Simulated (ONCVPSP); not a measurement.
**An ONCV potential for copper, from input to tests**

Aim: build the potential from the settings below, then test how well it stands in for the atom: other configurations, scattering, ghost states and the plane-wave cutoff that it needs.

The numbers are computed with ONCVPSP 4.0.1.1 (patched build) (LDA (Perdew-Wang 92), scalar-relativistic, spin-unpolarised reference atom).

## (1) The design

The settings as typed:

| Quantity | Value |
| --- | --- |
| element | copper (Cu, Z = 29) |
| type | optimised norm-conserving Vanderbilt (ONCV) |
| frozen core | [Ne] |
| valence charge | 19 |
| reference configuration | 3s2 3p6 3d10 4s1 |
| partial waves | 3s+4s: rc 1.45 bohr, ncon 4, nbas 8, qcut 7.6 1/bohr, 3 projectors, debl 2.9 Ha; 3p: rc 0.90 bohr, ncon 4, nbas 8, qcut 18 1/bohr, 2 projectors, debl 2 Ha; 3d: rc 1.50 bohr, ncon 5, nbas 10, qcut 11.4 1/bohr, 2 projectors, debl 2.6 Ha; f scattering state at 0.07 Ha: rc 1.30 bohr, ncon 5, nbas 9, qcut 7.7 1/bohr, 2 projectors, debl 4 Ha |
| local potential | polynomial inside 0.80 bohr (lpopt 4, dvloc0 4 Ha) |
| core correction | Teter function, fcfact 5.25, rcfact 1.35 |

An earlier all-electron run gives the scale for the radii.

All-electron outer shells of the reference configuration (LDA (PZ), scalar-relativistic, ld1.x):

```
shell  level (eV)  outermost node (bohr)  outermost maximum (bohr)
   2p     -916.44                      –                      0.16
   3s     -114.15                   0.29                      0.61
   3p      -72.03                   0.26                      0.62
   3d       -5.32                      –                      0.60
   4s       -4.87                   0.89                      2.24
   4p       -0.79                   0.98                      3.52
```

## (2) The generation run

File Cu.dat:

```
# ATOM AND REFERENCE CONFIGURATION
# atsym  z   nc   nv     iexc    psfile
  Cu 29.00    3    4  -001012      upf
#
#   n    l    f
    1    0    2.00
    2    0    2.00
    2    1    6.00
    3    0    2.00
    3    1    6.00
    3    2   10.00
    4    0    1.00
#
# PSEUDOPOTENTIAL AND OPTIMIZATION
# lmax
    3
#
#   l,   rc,      ep,       ncon, nbas, qcut
    0    1.45    0.00    4    8    7.60
    1    0.90    0.00    4    8   18.00
    2    1.50    0.00    5   10   11.40
    3    1.30    0.07    5    9    7.70
#
# LOCAL POTENTIAL
# lloc, lpopt,  rc(5),   dvloc0
    4    4    0.80    4.00
#
# VANDERBILT-KLEINMAN-BYLANDER PROJECTORs
# l, nproj, debl
    0    3    2.90
    1    2    2.00
    2    2    2.60
    3    2    4.00
#
# MODEL CORE CHARGE
# icmod, fcfact, rcfact
    3    5.25    1.35
#
# LOG DERIVATIVE ANALYSIS
# epsh1, epsh2, depsh
   -6.00    5.00    0.04
#
# OUTPUT GRID
# rlmax, drl
    6.00    0.01
#
# TEST CONFIGURATIONS
# ncnf
    4
# nvcnf
#   n    l    f
    4
    3    0    2.00
    3    1    6.00
    3    2   10.00
    4    0    0.00
#
    4
    3    0    2.00
    3    1    6.00
    3    2    9.00
    4    0    0.00
#
    4
    3    0    2.00
    3    1    6.00
    3    2    8.00
    4    0    0.00
#
    4
    3    0    2.00
    3    1    6.00
    3    2    7.00
    4    0    0.00
#
```

Command:

```console
$ oncvpsp.x < Cu.dat > Cu.out
```

Output in Cu.out (without the consistency checks and plot data):

```text
ONCVPSP  (Optimized Norm-Conservinng Vanderbilt PSeudopotential)
scalar-relativistic version 4.0.1.1, modified

#   n    l    f        energy (Ha)
    1    0    2.00    -3.2461996E+02
    2    0    2.00    -3.8968717E+01
    2    1    6.00    -3.3678021E+01
    3    0    2.00    -4.1949477E+00
    3    1    6.00    -2.6471307E+00
    3    2   10.00    -1.9566612E-01
    4    0    1.00    -1.7853985E-01

Reference configufation results
  iterations    39
  all-electron total energy (Ha)   -1.65226354D+03

Begin loop to  construct optimized pseudo wave functions
and semi-local pseudopoentials for all angular momenta

   Wellstate for l =  0  n =  6
     eigenvalue =   2.7215
     asymptotic potential =   3.2215
     half-point radius =  3.5400

Calculating optimized projector #   1

 for l=   0

    Fraction of norm inside rc  0.985214
    Optimizing pswf for qcut=   7.61 a_B^-1,  ecut=  28.95 Ha
    Residual kinetic energy error=  2.97D-07 Ha

    Energy error per electron        Cutoff
         Ha          eV             Ha
         0.01000     0.27211       13.60
         0.00100     0.02721       17.70
         0.00010     0.00272       21.16
         0.00001     0.00027       24.01

Calculating optimized projector #   2

 for l=   0

    Fraction of norm inside rc  0.068300
    Optimizing pswf for qcut=   7.61 a_B^-1,  ecut=  28.95 Ha
    Residual kinetic energy error=  8.16D-06 Ha

    Energy error per electron        Cutoff
         Ha          eV             Ha
         0.01000     0.27211        8.80
         0.00100     0.02721       12.76
         0.00010     0.00272       16.04
         0.00001     0.00027       27.93

Calculating optimized projector #   3

 for l=   0

    Fraction of norm inside rc  0.089475
    Optimizing pswf for qcut=   7.61 a_B^-1,  ecut=  28.95 Ha
    Residual kinetic energy error=  6.37D-05 Ha

    Energy error per electron        Cutoff
         Ha          eV             Ha
         0.01000     0.27211       10.39
         0.00100     0.02721       14.27
         0.00010     0.00272       27.19
         0.00001     0.00027       48.98

WARNING wellstate: negative energy specified for n= 4 l=  1
WARNING scattering state with energy  0.25000000
WARNING will be used for the first projector

   Wellstate for l =  1  n =  4
     eigenvalue =   0.2500
     asymptotic potential =   0.7500
     half-point radius =  3.4766

Calculating optimized projector #   1

 for l=   1

    Fraction of norm inside rc  0.730752
    Optimizing pswf for qcut=  18.00 a_B^-1,  ecut= 162.02 Ha
    Residual kinetic energy error=  2.18D-08 Ha

    Energy error per electron        Cutoff
         Ha          eV             Ha
         0.01000     0.27211       34.73
         0.00100     0.02721       79.32
         0.00010     0.00272      103.21
         0.00001     0.00027      121.14

Calculating optimized projector #   2

 for l=   1

    Fraction of norm inside rc  0.034445
    Optimizing pswf for qcut=  18.00 a_B^-1,  ecut= 162.02 Ha
    Residual kinetic energy error=  8.11D-10 Ha

    Energy error per electron        Cutoff
         Ha          eV             Ha
         0.01000     0.27211       25.04
         0.00100     0.02721       35.70
         0.00010     0.00272       81.73
         0.00001     0.00027      105.56

   Wellstate for l =  2  n =  5
     eigenvalue =   2.4043
     asymptotic potential =   2.9043
     half-point radius =  3.2564

Calculating optimized projector #   1

 for l=   2

    Fraction of norm inside rc  0.816091
    Optimizing pswf for qcut=  11.40 a_B^-1,  ecut=  64.99 Ha
    Residual kinetic energy error=  1.53D-05 Ha

    Energy error per electron        Cutoff
         Ha          eV             Ha
         0.01000     0.27211       43.84
         0.00100     0.02721       51.56
         0.00010     0.00272       57.77
         0.00001     0.00027      134.71

Calculating optimized projector #   2

 for l=   2

    Fraction of norm inside rc  0.118621
    Optimizing pswf for qcut=  11.40 a_B^-1,  ecut=  64.99 Ha
    Residual kinetic energy error=  1.54D-05 Ha

    Energy error per electron        Cutoff
         Ha          eV             Ha
         0.01000     0.27211       43.68
         0.00100     0.02721       52.79
         0.00010     0.00272       59.69
         0.00001     0.00027       72.11

   Wellstate for l =  3  n =  4
     eigenvalue =   0.0700
     asymptotic potential =   0.5700
     half-point radius = 38.3123

   Wellstate for l =  3  n =  5
     eigenvalue =   4.0700
     asymptotic potential =   4.5700
     half-point radius =  2.6737

Calculating optimized projector #   1

 for l=   3

    Fraction of norm inside rc  0.000000
    Optimizing pswf for qcut=   7.70 a_B^-1,  ecut=  29.68 Ha
    Residual kinetic energy error=  5.45D-10 Ha

    Energy error per electron        Cutoff
         Ha          eV             Ha
         0.01000     0.27211        0.03
         0.00100     0.02721        0.14
         0.00010     0.00272        0.33
         0.00001     0.00027        0.70

Calculating optimized projector #   2

 for l=   3

    Fraction of norm inside rc  0.150392
    Optimizing pswf for qcut=   7.70 a_B^-1,  ecut=  29.68 Ha
    Residual kinetic energy error=  4.93D-03 Ha

    Energy error per electron        Cutoff
         Ha          eV             Ha
         0.01000     0.27211       26.10
         0.00100     0.02721       37.22
         0.00010     0.00272       73.79
         0.00001     0.00027      161.51

Construct Vanderbilt / Kleinmman-Bylander projectors

B matrix Hermiticity error, ll=   0
   1   2    4.2266E-04
   1   3    8.0848E-04
   2   3   -1.0546E-04

  Orthonormal projector coefficients  8.9258E+00  2.7327E+00  7.3485E-01

B matrix Hermiticity error, ll=   1
   1   2    3.5565E-04

  Orthonormal projector coefficients -2.1437E+00  2.0504E+00

B matrix Hermiticity error, ll=   2
   1   2   -2.5858E-04

  Orthonormal projector coefficients -9.1879E+00 -2.6063E+00

B matrix Hermiticity error, ll=   3
   1   2    1.2628E-07

  Orthonormal projector coefficients -1.2305E+01 -1.9882E+00

Model core correction analysis
  based on d2Exc/dn_idn_j

d2excae - all-electron derivatives

   -4.111604D-02   -3.848420D-02   -2.743010D-02   -1.784614D-03
   -3.848430D-02   -3.698857D-02   -2.694409D-02   -2.188155D-03
   -2.743036D-02   -2.694427D-02   -2.406293D-02   -7.434485D-03
   -1.784612D-03   -2.188100D-03   -7.431552D-03   -3.348891D-02

d2excps - pseudofunction derivatives with no core correction

   -5.578102D-02   -4.292390D-02   -2.744354D-02   -2.671736D-03
   -4.292497D-02   -4.038669D-02   -2.910588D-02   -2.405084D-03
   -2.744391D-02   -2.910606D-02   -2.580848D-02   -7.322245D-03
   -2.672028D-03   -2.405041D-03   -7.319311D-03   -3.353683D-02

rms 2nd derivative error    4.184268E-03

rmatch, rhocmatch    0.3628   63.9226

Teter function model core charge with specified parameters

d2excps - pseudofunction derivatives with core correction

   -4.094145D-02   -3.712252D-02   -2.578609D-02   -1.916093D-03
   -3.712253D-02   -3.719585D-02   -2.800596D-02   -2.126524D-03
   -2.578618D-02   -2.800608D-02   -2.537422D-02   -7.246835D-03
   -1.916091D-03   -2.126467D-03   -7.243900D-03   -3.349801D-02

rms 2nd derivative error    9.108811E-04

Pseudoatom total energy -192.435688

Diagnostic tests using Vanderbilt-Kleinman-Bylander pseudopotentials
  1 or more projectors used as specified by nproj input data

   l    rcore       rmatch      e in        delta e   norm test  slope test

   0   1.4532604   1.4973846  -4.1949477   0.0000063   1.0002489   1.0002160
   0   1.4532604   1.4973846  -0.1785398   0.0000023   1.0000277   1.0000197
   0   1.4532604   1.4973846   2.7214602   0.0000479   1.0002605   1.0002605

   1   0.9005441   0.9278866  -2.6471307   0.0000119   1.0002126   1.0002814
   1   0.9005441   0.9278866   0.2500000   0.0001177   1.0004587   1.0004587

   2   1.5063689   1.5521055  -0.1956661  -0.0000019   1.0001164   1.0001241
   2   1.5063689   1.5521055   2.4043339   0.0000523   1.0001659   1.0001659

   3   1.3049077   1.3445275   0.0700000   0.0000369   1.0000488   1.0000488
   3   1.3049077   1.3445275   4.0700000   0.0001046   1.0002109   1.0002109

 Testing for bound ghosts
   n   l    E NL Schr. Eq   E Basis Diag.   E Cutoff

   1   0       -4.194941       -4.194940    166.45
   2   0       -0.178538       -0.096775    166.45

   2   1       -2.647119       -2.645796    373.13

   3   2       -0.195668       -0.193038    244.36

 Testing for highly-localized positive-energy ghosts
       l    <radius>/rc     E Basis Diag.   E Cutoff

Test configuration 0

   n   l     f        eae           eps        diff
   1   0  2.0000 -324.61996195
   2   0  2.0000  -38.96871653
   2   1  6.0000  -33.67802090
   3   0  2.0000   -4.19494765   -4.19494134    6.31D-06
   3   1  6.0000   -2.64713068   -2.64711875    1.19D-05
   3   2 10.0000   -0.19566612   -0.19566803   -1.91D-06
   4   0  1.0000   -0.17853985   -0.17853752    2.33D-06

    Total energies and differences
      AE_ref= -1.65226354D+03  AE_tst= -1.65226354D+03  dif=  0.00D+00
      PS_ref= -1.92435688D+02  PS_tst= -1.92435688D+02  dif= -2.50D-12
      PSP excitation error=  2.50D-12

Test configuration 1

   n   l     f        eae           eps        diff
   1   0  2.0000 -324.93950587
   2   0  2.0000  -39.27851046
   2   1  6.0000  -33.98869132
   3   0  2.0000   -4.51415194   -4.51428173   -1.30D-04
   3   1  6.0000   -2.96742625   -2.96698235    4.44D-04
   3   2 10.0000   -0.51474213   -0.51497911   -2.37D-04

    Total energies and differences
      AE_ref= -1.65226354D+03  AE_tst= -1.65195377D+03  dif=  3.10D-01
      PS_ref= -1.92435688D+02  PS_tst= -1.92126094D+02  dif=  3.10D-01
      PSP excitation error=  1.69D-04

Test configuration 2

   n   l     f        eae           eps        diff
   1   0  2.0000 -325.56606652
   2   0  2.0000  -39.91728589
   2   1  6.0000  -34.62600406
   3   0  2.0000   -5.13741963   -5.13781210   -3.92D-04
   3   1  6.0000   -3.58579148   -3.58578139    1.01D-05
   3   2  9.0000   -1.10195248   -1.10124188    7.11D-04

    Total energies and differences
      AE_ref= -1.65226354D+03  AE_tst= -1.65115671D+03  dif=  1.11D+00
      PS_ref= -1.92435688D+02  PS_tst= -1.91328953D+02  dif=  1.11D+00
      PSP excitation error=  9.48D-05

Test configuration 3

psatom: WARNING lschvkbb convergence error n,l,iter=   3   2   3
ea(ii),et,emin,emax -1.956680E-01 -2.152348E-01 -2.152348E-01 -2.152348E-01
run_config: WARNING for fully non-local PS atom, stg. 1
 WARNING no output for configuration 4

Test configuration 4

psatom: WARNING lschvkbb convergence error n,l,iter=   3   2   3
ea(ii),et,emin,emax -1.956680E-01 -2.152348E-01 -2.152348E-01 -2.152348E-01
run_config: WARNING for fully non-local PS atom, stg. 1
 WARNING no output for configuration 5
```

It took 7.8 s on 1 thread of Neoverse-N1, shared host.

The projector energies used in the p channel were -2.647, 0.250 Ha; the program set a typed value aside.

All-electron and pseudo partial waves u(r) = r·R(r), from the program's wave files:

```tsv
r (bohr)	3p AE	3p PS
0.075	-0.5130	0.0453
0.150	-0.6181	0.1754
0.225	-0.2387	0.3734
0.300	0.2711	0.6098
0.375	0.7100	0.8459
0.450	1.0123	1.0434
0.525	1.1793	1.1746
0.600	1.2401	1.2314
0.675	1.2257	1.2212
0.750	1.1641	1.1627
0.825	1.0757	1.0754
0.900	0.9749	0.9747
0.975	0.8710	0.8709
1.050	0.7700	0.7698
1.125	0.6751	0.6750
1.200	0.5882	0.5880
1.275	0.5098	0.5097
1.350	0.4402	0.4401
1.425	0.3787	0.3787
1.500	0.3250	0.3250
1.575	0.2783	0.2783
1.650	0.2378	0.2378
1.725	0.2030	0.2029
1.800	0.1730	0.1729
1.875	0.1472	0.1472
1.950	0.1252	0.1252
```

Densities times 4π (e/bohr³); a dash where the program caps the true core:

```tsv
r (bohr)	pseudo valence	true core	model core
0.075	25.5	–	311.5
0.225	40.77	–	169.7
0.375	63.32	51.85	46.4
0.525	68.85	3.54	4.936
0.675	51.59	0.2268	0.06274
0.825	29.35	0.01445	0.006908
0.975	14.51	0.0009291	6.578e-06
1.125	7.144	6.115e-05	0.0001991
1.275	3.806	4.127e-06	2.007e-05
1.425	2.193	3.142e-07	4.925e-06
1.575	1.343	0	0
1.725	0.8679	0	0
1.875	0.5874	0	0
```

## (3) Transferability, from the output's test configurations

2 tests gave no usable energy difference (3s2 3p6 3d8 4s0; 3s2 3p6 3d7 4s0).

The tests as a table, with energies relative to 3s2 3p6 3d10 4s1.

```csv
valence configuration,charge,ΔE all-electron (eV),error AE − PS (meV)
3s2 3p6 3d10 4s0,+1,8.429,+4.6
3s2 3p6 3d9 4s0,+2,30.118,+2.6
```

## (4) Does it scatter like the atom?

Taken from the files of the generation run. The phase is arctan(r·R′/R) of the radial function R, unwrapped, with energies in Ha. A pole is an energy at which the radial function vanishes at the test radius. The pseudo phase is shifted by a multiple of π to meet the all-electron one at the reference energy. Levels narrower than the energy grid can be missing from the poles. The last column is the largest difference on the grid between −0.5 and +0.5 Ha.

```tsv
channel	radius (bohr)	reference (Ha)	poles AE	poles PS	window around the reference with phases within 0.05 rad (Ha)	largest difference near zero (rad)
s	1.47	-0.18	-4.01	-4.01	the whole range	0.000
p	0.91	-2.65	0.94	0.94	the whole range	0.000
d	1.52	-0.20	0.27	0.27	the whole range	0.000
f	1.32	0.07	none	none	the whole range	0.000
```

Phases (rad) along the scan:

```tsv
E (Ha)	d AE	d PS	s AE	s PS
-5.96	1.343	1.343	1.246	1.247
-5.40	1.329	1.329	1.181	1.181
-4.84	1.312	1.312	0.977	0.977
-4.28	1.292	1.292	-1.164	-1.164
-3.72	1.266	1.266	-1.702	-1.702
-3.16	1.232	1.232	-1.815	-1.815
-2.60	1.184	1.184	-1.891	-1.891
-2.04	1.108	1.109	-1.970	-1.970
-1.48	0.964	0.964	-2.071	-2.071
-0.92	0.553	0.553	-2.222	-2.222
-0.36	-0.834	-0.834	-2.478	-2.478
0.20	-1.532	-1.532	-2.928	-2.928
0.76	-1.785	-1.785	-3.528	-3.528
1.32	-2.000	-2.000	-3.981	-3.981
1.88	-2.328	-2.328	-4.237	-4.237
2.44	-2.986	-2.986	-4.386	-4.386
3.00	-3.776	-3.775	-4.480	-4.480
3.56	-4.187	-4.186	-4.546	-4.546
4.12	-4.382	-4.381	-4.595	-4.595
4.68	-4.492	-4.491	-4.634	-4.634
```

## (5) Plane-wave cutoff and ghosts

Read off the output, the cutoffs (Ha) at which the residual kinetic energy of the hardest occupied pseudo-wave falls to 1 and 0.1 mHa per electron: 79 Ha and 103 Ha.

The program's own ghost test: no bound ghost flagged; no localised positive-energy state flagged.

Cutoff (Ha) at which the first wave of each channel reaches a given error (Ha per electron):

```tsv
error	s	p	d	f
1.0e-02	13.6	34.7	43.8	0.0
3.2e-03	15.7	61.6	47.9	0.1
1.0e-03	17.7	79.3	51.6	0.1
3.2e-04	19.5	92.6	54.9	0.2
1.0e-04	21.2	103.2	57.8	0.3
3.2e-05	22.6	112.8	60.8	0.5
1.0e-05	24.0	121.1	134.7	0.7
```

## (6) Outcome

| quantity | value |
| --- | --- |
| cutoffs for 1 and 0.1 mHa per electron, occupied waves | 79 Ha and 103 Ha |
| bound ghosts | none found |
| GHOST(+) flags | none at low energy |
| largest test error (AE − PS) | +4.6 meV, for 3s2 3p6 3d10 4s0 (2 tests unsolved) |
| largest phase difference near zero energy, channels read | 0.000 rad |
| rms error of d²Exc/dn², without and with the model core | 4.18 and 0.91 mHa |
| projector energies reset by the program | p: -2.647, 0.250 Ha |

The worst unpolarised test, 3s2 3p6 3d10 4s0, is off by 4.6 meV on 8.4 eV; by total energies transferability rates as very good where solved. Of the tests 2 gave no usable energy difference, which is a warning in itself. By its cutoff, 79 Ha for the looser tolerance, it is very hard. At the looser tolerance the 3p wave is the slowest; 3d needs 52 Ha. It is free of bound ghosts as far as tested. Near zero energy the phases of the channels with partial waves agree within 0.001 rad. These are tests on the free atom; a crystal test is still owed.
